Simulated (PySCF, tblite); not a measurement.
**MgS₂O₄ (+2), an ion with solvent molecules: infrared bands, interaction energy, NMR shifts and core binding energies**

Wanted: the infrared bands, interaction energy, NMR shifts and core binding energies for `[Mg+2]` with 2 × `O=S=O`.

Computed with tblite 0.8.0 and PySCF 2.14.0; each step states its level. No surroundings beyond the atoms listed, unless a continuum is named. Atoms count from 0, parts from 1.

### Step 1. The system as given

7 atoms, charge 2, multiplicity 1; geometry: rigid parts in contact. Parts: 1 = atom 0, `[Mg+2]`, charge 2; 2 = atoms 1–3, `O=S=O`, charge 0; 3 = atoms 4–6, `O=S=O`, charge 0.

### Step 2. Bringing the parts together with GFN2-xTB

The job: settings as JSON, then the geometry in Å.

```
{"job": {"kind": "dock", "xc": "GFN2-xTB", "basis": "xTB"}, "charge": 2, "multiplicity": 1, "parts": [{"atoms": "0-0", "charge": 2, "multiplicity": 1}, {"atoms": "1-3", "charge": 0, "multiplicity": 1}, {"atoms": "4-6", "charge": 0, "multiplicity": 1}]}
Mg     1.377507     0.657033    -0.359148
O      3.317815     2.424440     2.222903
S      3.634242     1.094538     1.909315
O      2.741018     0.516676     0.841100
O      0.600029     0.494788    -1.994556
S      0.900674     0.368391    -3.460847
O      2.266720     0.596710    -3.701572
```

Method: GFN2-xTB search for minima from random contacts, gas phase.

Command:

```console
$ OMP_NUM_THREADS=1 python cluster_run.py task.json out
```

This one command runs all jobs of the session in turn.

Log:

```text
step      E/eV     max force
  0    -608.42017    0.496
  1    -608.42294    0.519
  2    -608.42743    0.262
  3    -608.43337    0.256
  4    -608.44759    0.635
  5    -608.46333    0.747
  6    -608.48364    0.729
  7    -608.51198    0.588
  8    -608.53916    0.754
  9    -608.56815    1.003
 10    -608.60706    1.224
 11    -608.70247    1.073
 12    -608.81863    1.247
 13    -608.86966    1.128
 14    -608.98677    2.119
 15    -609.05638    1.377
 16    -609.10132    0.646
 17    -609.12221    0.709
 18    -609.14366    1.038
 19    -609.17626    1.182
 20    -609.19986    0.464
 21    -609.21360    0.452
 22    -609.22020    0.481
 23    -609.22748    0.363
 24    -609.23255    0.223
 25    -609.23925    0.304
 26    -609.24699    0.416
 27    -609.26715    0.658
 28    -609.30821    0.993
 29    -609.34214    1.698
 30    -609.38406    2.439
 31    -609.47864    2.648
 32    -609.64545    1.896
 33    -609.73342    1.262
 34    -609.75817    0.888
 35    -609.77432    0.628
 36    -609.78744    0.253
 37    -609.78997    0.166
 38    -609.79207    0.159
 39    -609.79558    0.166
 40    -609.79828    0.177
 41    -609.80066    0.159
 42    -609.80239    0.112
 43    -609.80366    0.118
 44    -609.80474    0.139
 45    -609.80624    0.132
 46    -609.80872    0.219
 47    -609.81232    0.298
 48    -609.81622    0.288
 49    -609.81945    0.184
 50    -609.82097    0.194
 51    -609.82173    0.198
 52    -609.82255    0.147
 53    -609.82317    0.106
 54    -609.82348    0.043
 55    -609.82359    0.034
 56    -609.82368    0.040
 57    -609.82379    0.044
 58    -609.82423    0.065
 59    -609.82491    0.075
 60    -609.82606    0.105
 61    -609.82698    0.092
 62    -609.82753    0.083
 63    -609.82766    0.022
 64    -609.82772    0.021
 65    -609.82774    0.007

distinct minima (kcal/mol above the lowest): 0.00
binding energy -747.740 kcal/mol
```

Hardware: 1 thread of Arm Neoverse N1, shared host.

Relaxation path: (not every step is listed)

| step | energy from step 0 (eV) | largest force (eV/Å) |
| --- | --- | --- |
| 0 | 0.0000 | 0.4964 |
| 2 | -0.0073 | 0.2627 |
| 4 | -0.0274 | 0.6351 |
| 6 | -0.0635 | 0.7286 |
| 8 | -0.1190 | 0.7540 |
| 10 | -0.1869 | 1.2240 |
| 12 | -0.3985 | 1.2466 |
| 14 | -0.5666 | 2.1189 |
| 16 | -0.6812 | 0.6459 |
| 20 | -0.7797 | 0.4643 |
| 24 | -0.8124 | 0.2238 |
| 28 | -0.8880 | 0.9924 |
| 32 | -1.2253 | 1.8963 |
| 36 | -1.3673 | 0.2533 |
| 40 | -1.3781 | 0.1765 |
| 44 | -1.3846 | 0.1391 |
| 48 | -1.3961 | 0.2875 |
| 52 | -1.4024 | 0.1465 |
| 56 | -1.4035 | 0.0398 |
| 58 | -1.4041 | 0.0653 |
| 60 | -1.4059 | 0.1053 |
| 62 | -1.4074 | 0.0836 |
| 64 | -1.4076 | 0.0210 |
| 65 | -1.4076 | 0.0067 |

Close pairs (by a distance rule), those that changed most:

| bond | before (Å) | after (Å) | change (Å) |
| --- | --- | --- | --- |
| Mg0–O1 | 3.682 | 1.952 | -1.730 |
| Mg0–O6 | 3.459 | 1.953 | -1.506 |
| Mg0–S2 | 3.230 | 2.470 | -0.760 |
| Mg0–S5 | 3.151 | 2.470 | -0.681 |
| Mg0–O4 | 1.818 | 1.952 | +0.134 |
| Mg0–O3 | 1.822 | 1.954 | +0.132 |
| S2–O3 | 1.508 | 1.448 | -0.059 |
| O4–S5 | 1.502 | 1.448 | -0.054 |

The start already departs from the parts as drawn, at Mg0–O3, Mg0–O4.

Bonds that formed: Mg0–O1, Mg0–O6.

Contacts between the parts in the structure taken on (a selection, picked against the atoms' radii; other short pairs can be missing):

| atoms | distance (Å) | kind (by distance and angle) | angle (°) |
| --- | --- | --- | --- |
| Mg0···O1 | 1.95 | bonding distance | – |
| Mg0···O4 | 1.95 | bonding distance | – |
| Mg0···O6 | 1.95 | bonding distance | – |
| Mg0···O3 | 1.95 | bonding distance | – |

### Step 3. Harmonic vibrations: GFN2-xTB

The job: settings as JSON, then the geometry in Å.

```
{"job": {"kind": "ir", "xc": "GFN2-xTB", "basis": "xTB"}, "charge": 2, "multiplicity": 1, "parts": [{"atoms": "0-0", "charge": 2, "multiplicity": 1}, {"atoms": "1-3", "charge": 0, "multiplicity": 1}, {"atoms": "4-6", "charge": 0, "multiplicity": 1}]}
Mg     2.125909     0.882066    -0.652294
O      2.579150     2.119516     0.787958
S      3.219278     1.070486     1.554456
O      3.076139    -0.114123     0.733714
O      0.421306     0.525962    -1.535256
S      1.012323     0.683630    -2.848216
O      2.403901     0.985039    -2.583165
```

With the program's defaults for keys left out, this is: GFN2-xTB harmonic vibrations, gas phase.

Log:

```text
mode    cm-1     km/mol
  1      49.1     14.88
  2      49.1     14.92
  3      96.3      0.00
  4     177.9      0.00
  5     241.3     18.89
  6     241.5     18.81
  7     296.9    114.99
  8     297.0    115.37
  9     426.7     49.87
 10     585.2    507.77
 11     593.4      0.01
 12    1106.7    449.20
 13    1107.0    449.55
 14    1124.8    443.41
 15    1131.9      0.18
```

The strongest bands and the atoms that carry them:

| cm⁻¹ | km/mol | atoms |
| --- | --- | --- |
| 297 | 115.0 | Mg0 36 %, O1 16 %, O3 16 %, S2 11 % |
| 297 | 115.4 | Mg0 36 %, O6 16 %, O4 16 %, S5 11 % |
| 585 | 507.8 | O4 19 %, O1 19 %, O6 19 %, O3 19 % |
| 1107 | 449.2 | S5 38 %, O4 31 %, O6 30 % |
| 1107 | 449.6 | S2 38 %, O1 31 %, O3 30 % |
| 1125 | 443.4 | O6 20 %, O4 19 %, O3 19 %, O1 18 % |

Parts 2, 3, relaxed alone, ended on a saddle (imaginary modes), so binding energies, thermal terms and changes on binding that rest on them are not to be used.

### Step 4. Optimising the geometry at PBE0-D3(BJ)/def2-SVP

The job: settings as JSON, then the geometry in Å.

```
{"job": {"xc": "PBE0", "basis": "def2-SVP", "d3": "d3bj", "grid": 2, "kind": "geom"}, "charge": 2, "multiplicity": 1, "parts": [{"atoms": "0-0", "charge": 2, "multiplicity": 1}, {"atoms": "1-3", "charge": 0, "multiplicity": 1}, {"atoms": "4-6", "charge": 0, "multiplicity": 1}]}
Mg     2.125909     0.882066    -0.652294
O      2.579150     2.119516     0.787958
S      3.219278     1.070486     1.554456
O      3.076139    -0.114123     0.733714
O      0.421306     0.525962    -1.535256
S      1.012323     0.683630    -2.848216
O      2.403901     0.985039    -2.583165
```

Log:

```text
step   0  E = -1295.35416614  max force = 0.071202
step   1  E = -1295.38126371  max force = 0.017448
step   2  E = -1295.38750551  max force = 0.008658
step   3  E = -1295.39296554  max force = 0.003531
step   4  E = -1295.39336169  max force = 0.001230
step   5  E = -1295.39338646  max force = 0.000415
step   6  E = -1295.39338704  max force = 0.000255
optimisation converged
```

It took 71 s on 1 thread of Arm Neoverse N1, shared host; peak memory 0.57 GiB.

Along the way:

| step | energy from step 0 (eV) | largest force component (eV/Å) |
| --- | --- | --- |
| 0 | 0.0000 | 3.6614 |
| 1 | -0.7374 | 0.8972 |
| 2 | -0.9072 | 0.4452 |
| 3 | -1.0558 | 0.1816 |
| 4 | -1.0666 | 0.0632 |
| 5 | -1.0672 | 0.0213 |
| 6 | -1.0673 | 0.0131 |

Distances of close pairs at the start and the end, largest changes first:

| bond | before (Å) | after (Å) | change (Å) |
| --- | --- | --- | --- |
| Mg0–S2 | 2.470 | 2.776 | +0.306 |
| Mg0–S5 | 2.470 | 2.775 | +0.304 |
| Mg0–O1 | 1.952 | 2.202 | +0.250 |
| Mg0–O4 | 1.952 | 2.201 | +0.248 |
| Mg0–O3 | 1.954 | 2.200 | +0.247 |
| Mg0–O6 | 1.953 | 2.198 | +0.244 |
| S2–O3 | 1.448 | 1.483 | +0.034 |
| S5–O6 | 1.448 | 1.483 | +0.034 |

The end geometry stands in the next job.

| at the end point | value |
| --- | --- |
| point group (found at 0.08 Å tolerance) | D2d |
| rotational constants (GHz, main isotopes) | 5.779, 0.666, 0.666 |

Contacts at the end point (a selection, picked against the atoms' radii; other short pairs can be missing):

| atoms | distance (Å) | kind (by distance and angle) | angle (°) |
| --- | --- | --- | --- |
| Mg0···O6 | 2.20 | bonding distance | – |
| Mg0···O3 | 2.20 | bonding distance | – |
| Mg0···O4 | 2.20 | bonding distance | – |
| Mg0···O1 | 2.20 | bonding distance | – |
| Mg0···S5 | 2.77 | coordination | – |
| Mg0···S2 | 2.78 | coordination | – |

Against the parts relaxed at this level the binding energy is -150.2 kcal/mol, without counterpoise.

### Step 5. Interaction energy: PBE0-D3(BJ)/def2-SVPD

The job: settings as JSON, then the geometry in Å.

```
{"job": {"kind": "inter", "xc": "PBE0", "basis": "def2-SVPD", "disp": "d3bj", "pairs": true}, "charge": 2, "multiplicity": 1, "parts": [{"atoms": "0-0", "charge": 2, "multiplicity": 1}, {"atoms": "1-3", "charge": 0, "multiplicity": 1}, {"atoms": "4-6", "charge": 0, "multiplicity": 1}]}
Mg     2.118488     0.880891    -0.649428
O      2.690321     2.149946     1.056832
S      3.357159     1.073482     1.827743
O      3.209444    -0.128756     0.972734
O      0.273391     0.503423    -1.787652
S      0.884246     0.682156    -3.126435
O      2.304959     0.991437    -2.836587
```

Method: PBE0-D3(BJ)/def2-SVPD interaction energy, counterpoise and uncorrected, gas phase.

Log:

```text
part 1, own basis, geometry of the cluster
coarse grid: 1624 points
cycle   1  E = -199.0375435023  dE =  8.231e-01  |g| = 1.085e-01  |ddm| = 1.798e+00
cycle   2  E = -199.0396230539  dE = -2.080e-03  |g| = 1.754e-02  |ddm| = 9.834e-02
cycle   3  E = -199.0396761980  dE = -5.314e-05  |g| = 9.307e-05  |ddm| = 1.647e-02
cycle   4  E = -199.0396761997  dE = -1.646e-09  |g| = 1.449e-06  |ddm| = 1.167e-04
final grid: 11536 points
cycle   5  E = -199.0564479784  dE = -4.932e-07  |g| = 2.608e-04  |ddm| = 1.787e-03
cycle   6  E = -199.0564479900  dE = -1.163e-08  |g| = 4.146e-05  |ddm| = 2.801e-04
cycle   7  E = -199.0564479903  dE = -2.977e-10  |g| = 6.717e-08  |ddm| = 3.817e-05
converged SCF energy = -199.0564479903

part 2, own basis, geometry of the cluster
coarse grid: 3800 points
cycle   1  E = -547.7753773967  dE =  7.396e-01  |g| = 9.998e-01  |ddm| = 2.279e+00
cycle   2  E = -546.9260519758  dE =  8.493e-01  |g| = 2.256e+00  |ddm| = 2.347e+00
cycle   3  E = -547.9917988791  dE = -1.066e+00  |g| = 6.428e-02  |ddm| = 1.637e+00
cycle   4  E = -547.9925549347  dE = -7.561e-04  |g| = 3.124e-02  |ddm| = 1.033e-01
cycle   5  E = -547.9927648573  dE = -2.099e-04  |g| = 7.688e-03  |ddm| = 2.531e-02
cycle   6  E = -547.9927668626  dE = -2.005e-06  |g| = 7.474e-03  |ddm| = 9.866e-03
cycle   7  E = -547.9927785224  dE = -1.166e-05  |g| = 6.772e-04  |ddm| = 5.670e-03
cycle   8  E = -547.9927786378  dE = -1.153e-07  |g| = 9.575e-05  |ddm| = 7.391e-04
final grid: 34168 points
cycle   9  E = -548.0594367320  dE = -8.401e-06  |g| = 5.338e-03  |ddm| = 2.194e-02
cycle  10  E = -548.0594272451  dE =  9.487e-06  |g| = 8.788e-03  |ddm| = 9.048e-03
cycle  11  E = -548.0594417116  dE = -1.447e-05  |g| = 1.409e-03  |ddm| = 6.313e-03
cycle  12  E = -548.0594421758  dE = -4.642e-07  |g| = 6.710e-05  |ddm| = 1.441e-03
cycle  13  E = -548.0594421754  dE =  3.873e-10  |g| = 8.102e-05  |ddm| = 1.072e-04
cycle  14  E = -548.0594421766  dE = -1.266e-09  |g| = 2.135e-05  |ddm| = 6.949e-05
cycle  15  E = -548.0594421767  dE = -1.010e-10  |g| = 1.949e-06  |ddm| = 1.813e-05
converged SCF energy = -548.0594421767

part 3, own basis, geometry of the cluster
coarse grid: 3800 points
cycle   1  E = -547.7751188256  dE =  7.402e-01  |g| = 9.999e-01  |ddm| = 2.279e+00
cycle   2  E = -546.9249381967  dE =  8.502e-01  |g| = 2.257e+00  |ddm| = 2.347e+00
cycle   3  E = -547.9916089603  dE = -1.067e+00  |g| = 6.435e-02  |ddm| = 1.638e+00
cycle   4  E = -547.9923631162  dE = -7.542e-04  |g| = 3.154e-02  |ddm| = 1.035e-01
cycle   5  E = -547.9925639133  dE = -2.008e-04  |g| = 1.105e-02  |ddm| = 2.656e-02
cycle   6  E = -547.9925806595  dE = -1.675e-05  |g| = 6.813e-03  |ddm| = 1.154e-02
cycle   7  E = -547.9925906065  dE = -9.947e-06  |g| = 6.227e-04  |ddm| = 5.496e-03
final grid: 34168 points
cycle   8  E = -548.0593826223  dE = -7.654e-06  |g| = 6.240e-03  |ddm| = 2.240e-02
cycle   9  E = -548.0593677954  dE =  1.483e-05  |g| = 1.070e-02  |ddm| = 1.077e-02
cycle  10  E = -548.0593892731  dE = -2.148e-05  |g| = 1.839e-03  |ddm| = 7.729e-03
cycle  11  E = -548.0593898292  dE = -5.562e-07  |g| = 1.000e-03  |ddm| = 1.960e-03
cycle  12  E = -548.0593900356  dE = -2.064e-07  |g| = 6.304e-05  |ddm| = 7.359e-04
cycle  13  E = -548.0593900365  dE = -8.579e-10  |g| = 7.997e-06  |ddm| = 6.231e-05
converged SCF energy = -548.0593900365

part 1, own basis, relaxed alone: E = -199.0564479903 (as before)

part 2, own basis, relaxed alone
coarse grid: 3800 points
cycle   1  E = -547.8283795858  dE =  7.802e-01  |g| = 9.254e-01  |ddm| = 2.304e+00
cycle   2  E = -547.3101106784  dE =  5.183e-01  |g| = 1.857e+00  |ddm| = 1.989e+00
cycle   3  E = -548.0046655922  dE = -6.946e-01  |g| = 4.172e-02  |ddm| = 1.346e+00
cycle   4  E = -548.0050359992  dE = -3.704e-04  |g| = 2.016e-02  |ddm| = 7.734e-02
cycle   5  E = -548.0051250104  dE = -8.901e-05  |g| = 2.561e-03  |ddm| = 1.667e-02
cycle   6  E = -548.0051266282  dE = -1.618e-06  |g| = 9.428e-04  |ddm| = 3.679e-03
final grid: 34168 points
cycle   7  E = -548.0718879393  dE = -6.458e-06  |g| = 6.367e-03  |ddm| = 2.191e-02
cycle   8  E = -548.0718682783  dE =  1.966e-05  |g| = 1.187e-02  |ddm| = 1.179e-02
cycle   9  E = -548.0718940034  dE = -2.573e-05  |g| = 2.854e-03  |ddm| = 8.962e-03
cycle  10  E = -548.0718954753  dE = -1.472e-06  |g| = 1.016e-03  |ddm| = 2.470e-03
cycle  11  E = -548.0718956906  dE = -2.153e-07  |g| = 4.030e-05  |ddm| = 8.138e-04
cycle  12  E = -548.0718956910  dE = -3.897e-10  |g| = 7.401e-06  |ddm| = 5.025e-05
converged SCF energy = -548.0718956910

part 3, own basis, relaxed alone: E = -548.0718956910 (as before)

cluster
final grid: 79856 points
cycle   1  E = -1295.3531515748  dE = -8.993e-02  |g| = 5.482e-01  |ddm| = 2.357e+00
cycle   2  E = -1295.2241702840  dE =  1.290e-01  |g| = 9.799e-01  |ddm| = 1.375e+00
cycle   3  E = -1295.4270349332  dE = -2.029e-01  |g| = 1.202e-01  |ddm| = 7.947e-01
cycle   4  E = -1295.4297796111  dE = -2.745e-03  |g| = 8.568e-03  |ddm| = 1.315e-01
cycle   5  E = -1295.4297784926  dE =  1.118e-06  |g| = 8.899e-03  |ddm| = 1.499e-02
cycle   6  E = -1295.4297909807  dE = -1.249e-05  |g| = 4.313e-03  |ddm| = 9.436e-03
cycle   7  E = -1295.4297948127  dE = -3.832e-06  |g| = 1.961e-04  |ddm| = 3.593e-03
cycle   8  E = -1295.4297948217  dE = -8.949e-09  |g| = 4.547e-05  |ddm| = 3.439e-04
cycle   9  E = -1295.4297948219  dE = -1.905e-10  |g| = 4.744e-05  |ddm| = 8.758e-05
cycle  10  E = -1295.4297948223  dE = -4.416e-10  |g| = 6.822e-06  |ddm| = 3.772e-05
converged SCF energy = -1295.4297948223

part 1 in the basis of the cluster
final grid: 79856 points
cycle   1  E = -199.0583137418  dE = -1.866e-03  |g| = 3.005e-03  |ddm| = 3.893e-01
cycle   2  E = -199.0583149550  dE = -1.213e-06  |g| = 5.049e-04  |ddm| = 6.162e-03
cycle   3  E = -199.0583149923  dE = -3.730e-08  |g| = 4.316e-05  |ddm| = 1.655e-03
cycle   4  E = -199.0583149926  dE = -2.728e-10  |g| = 1.420e-07  |ddm| = 1.099e-04
converged SCF energy = -199.0583149926

part 2 in the basis of the cluster
final grid: 79856 points
cycle   1  E = -548.0609330987  dE = -1.496e-03  |g| = 2.957e-03  |ddm| = 9.403e-01
cycle   2  E = -548.0609345220  dE = -1.423e-06  |g| = 2.808e-03  |ddm| = 3.468e-02
cycle   3  E = -548.0609356424  dE = -1.120e-06  |g| = 1.688e-03  |ddm| = 3.576e-03
cycle   4  E = -548.0609361996  dE = -5.572e-07  |g| = 1.992e-04  |ddm| = 1.511e-03
cycle   5  E = -548.0609362073  dE = -7.645e-09  |g| = 6.046e-05  |ddm| = 2.651e-04
cycle   6  E = -548.0609362075  dE = -2.025e-10  |g| = 5.171e-05  |ddm| = 7.839e-05
cycle   7  E = -548.0609362080  dE = -5.515e-10  |g| = 1.468e-06  |ddm| = 3.783e-05
converged SCF energy = -548.0609362080

part 3 in the basis of the cluster
final grid: 79856 points
cycle   1  E = -548.0608944547  dE = -1.499e-03  |g| = 2.950e-03  |ddm| = 9.400e-01
cycle   2  E = -548.0608959259  dE = -1.471e-06  |g| = 2.760e-03  |ddm| = 3.467e-02
cycle   3  E = -548.0608969825  dE = -1.057e-06  |g| = 1.700e-03  |ddm| = 3.558e-03
cycle   4  E = -548.0608975483  dE = -5.658e-07  |g| = 1.990e-04  |ddm| = 1.513e-03
cycle   5  E = -548.0608975562  dE = -7.887e-09  |g| = 4.854e-05  |ddm| = 2.623e-04
cycle   6  E = -548.0608975561  dE =  1.196e-10  |g| = 5.404e-05  |ddm| = 7.178e-05
cycle   7  E = -548.0608975567  dE = -6.021e-10  |g| = 1.527e-06  |ddm| = 3.925e-05
converged SCF energy = -548.0608975567

parts 1 and 2 in the basis of the cluster
final grid: 79856 points
cycle   1  E = -747.2230322584  dE = -6.239e-02  |g| = 3.646e-01  |ddm| = 1.720e+00
cycle   2  E = -747.1698912677  dE =  5.314e-02  |g| = 6.388e-01  |ddm| = 9.005e-01
cycle   3  E = -747.2553462601  dE = -8.545e-02  |g| = 7.741e-02  |ddm| = 5.194e-01
cycle   4  E = -747.2564785523  dE = -1.132e-03  |g| = 5.837e-03  |ddm| = 8.637e-02
cycle   5  E = -747.2564809494  dE = -2.397e-06  |g| = 4.777e-03  |ddm| = 1.024e-02
cycle   6  E = -747.2564832906  dE = -2.341e-06  |g| = 3.461e-03  |ddm| = 6.035e-03
cycle   7  E = -747.2564857335  dE = -2.443e-06  |g| = 1.320e-04  |ddm| = 2.794e-03
cycle   8  E = -747.2564857373  dE = -3.762e-09  |g| = 2.272e-05  |ddm| = 1.965e-04
cycle   9  E = -747.2564857374  dE = -1.712e-10  |g| = 1.825e-06  |ddm| = 4.580e-05
converged SCF energy = -747.2564857374

parts 1 and 3 in the basis of the cluster
final grid: 79856 points
cycle   1  E = -747.2229813008  dE = -6.242e-02  |g| = 3.653e-01  |ddm| = 1.720e+00
cycle   2  E = -747.1695581251  dE =  5.342e-02  |g| = 6.403e-01  |ddm| = 9.017e-01
cycle   3  E = -747.2554069361  dE = -8.585e-02  |g| = 7.733e-02  |ddm| = 5.204e-01
cycle   4  E = -747.2565358668  dE = -1.129e-03  |g| = 6.195e-03  |ddm| = 8.634e-02
cycle   5  E = -747.2565348216  dE =  1.045e-06  |g| = 6.652e-03  |ddm| = 1.128e-02
cycle   6  E = -747.2565419244  dE = -7.103e-06  |g| = 3.106e-03  |ddm| = 7.062e-03
cycle   7  E = -747.2565439171  dE = -1.993e-06  |g| = 1.289e-04  |ddm| = 2.689e-03
cycle   8  E = -747.2565439207  dE = -3.608e-09  |g| = 2.275e-05  |ddm| = 1.956e-04
cycle   9  E = -747.2565439209  dE = -1.751e-10  |g| = 1.836e-06  |ddm| = 4.589e-05
converged SCF energy = -747.2565439209

parts 2 and 3 in the basis of the cluster
final grid: 79856 points
cycle   1  E = -1096.1207485783  dE = -3.012e-03  |g| = 2.012e-02  |ddm| = 1.369e+00
cycle   2  E = -1096.1204861506  dE =  2.624e-04  |g| = 4.149e-02  |ddm| = 6.720e-02
cycle   3  E = -1096.1208427465  dE = -3.566e-04  |g| = 1.999e-03  |ddm| = 3.050e-02
cycle   4  E = -1096.1208435525  dE = -8.061e-07  |g| = 2.480e-04  |ddm| = 2.804e-03
cycle   5  E = -1096.1208435261  dE =  2.649e-08  |g| = 4.396e-04  |ddm| = 7.966e-04
cycle   6  E = -1096.1208435656  dE = -3.954e-08  |g| = 3.671e-05  |ddm| = 3.345e-04
cycle   7  E = -1096.1208435659  dE = -2.742e-10  |g| = 2.408e-06  |ddm| = 3.384e-05
converged SCF energy = -1096.1208435659

Interaction energy (kcal/mol)
  counterpoise     -158.989
  uncorrected      -162.044
  dispersion part    -2.334
  deformation        15.655
  binding          -143.335

Decomposition of the uncorrected value (kcal/mol)
  electrostatic     -84.603
  Pauli              29.418
  orbital          -104.525
  dispersion         -2.334

Charge of each part in the cluster: 1.902 0.049 0.049

Pairs (kcal/mol): 1-2 -87.085, 1-3 -87.146, 2-3 0.174
  two-body sum -174.058, many-body rest 15.068
```

Wall time 75 s (1 thread of Arm Neoverse N1, shared host); peak memory 0.6 GiB.

Contacts at this geometry (a selection, picked against the atoms' radii; other short pairs can be missing):

| atoms | distance (Å) | kind (by distance and angle) | angle (°) |
| --- | --- | --- | --- |
| Mg0···O6 | 2.20 | bonding distance | – |
| Mg0···O3 | 2.20 | bonding distance | – |
| Mg0···O4 | 2.20 | bonding distance | – |
| Mg0···O1 | 2.20 | bonding distance | – |
| Mg0···S5 | 2.77 | coordination | – |
| Mg0···S2 | 2.78 | coordination | – |

The decomposition goes in steps from the parts' own densities: electrostatics between them unchanged, then the rise on making their orbitals orthogonal (called Pauli here; it holds the exchange-correlation between the parts too, so it can be small or negative at long range), then orbital relaxation, then the dispersion term. Charges of the parts share the cluster's density out in proportion to the parts' own densities.

The SCF energies in the log hold no dispersion term; the tabulated energies do.

The parts:

| part | SMILES | deformation (kcal/mol) | HOMO alone (eV) | charge in the cluster (e) |
| --- | --- | --- | --- | --- |
| 1 | [Mg+2] | 0.00 | -71.23 | 1.902 |
| 2 | O=S=O | 7.81 | -9.72 | 0.049 |
| 3 | O=S=O | 7.84 | -9.72 | 0.049 |

0.97 electrons are displaced on forming the cluster; the change lies nearest to 4 O atoms about 15 % each; Mg0 14 %; S2, S5 about 14 % each.

[end of part 1 of 3]
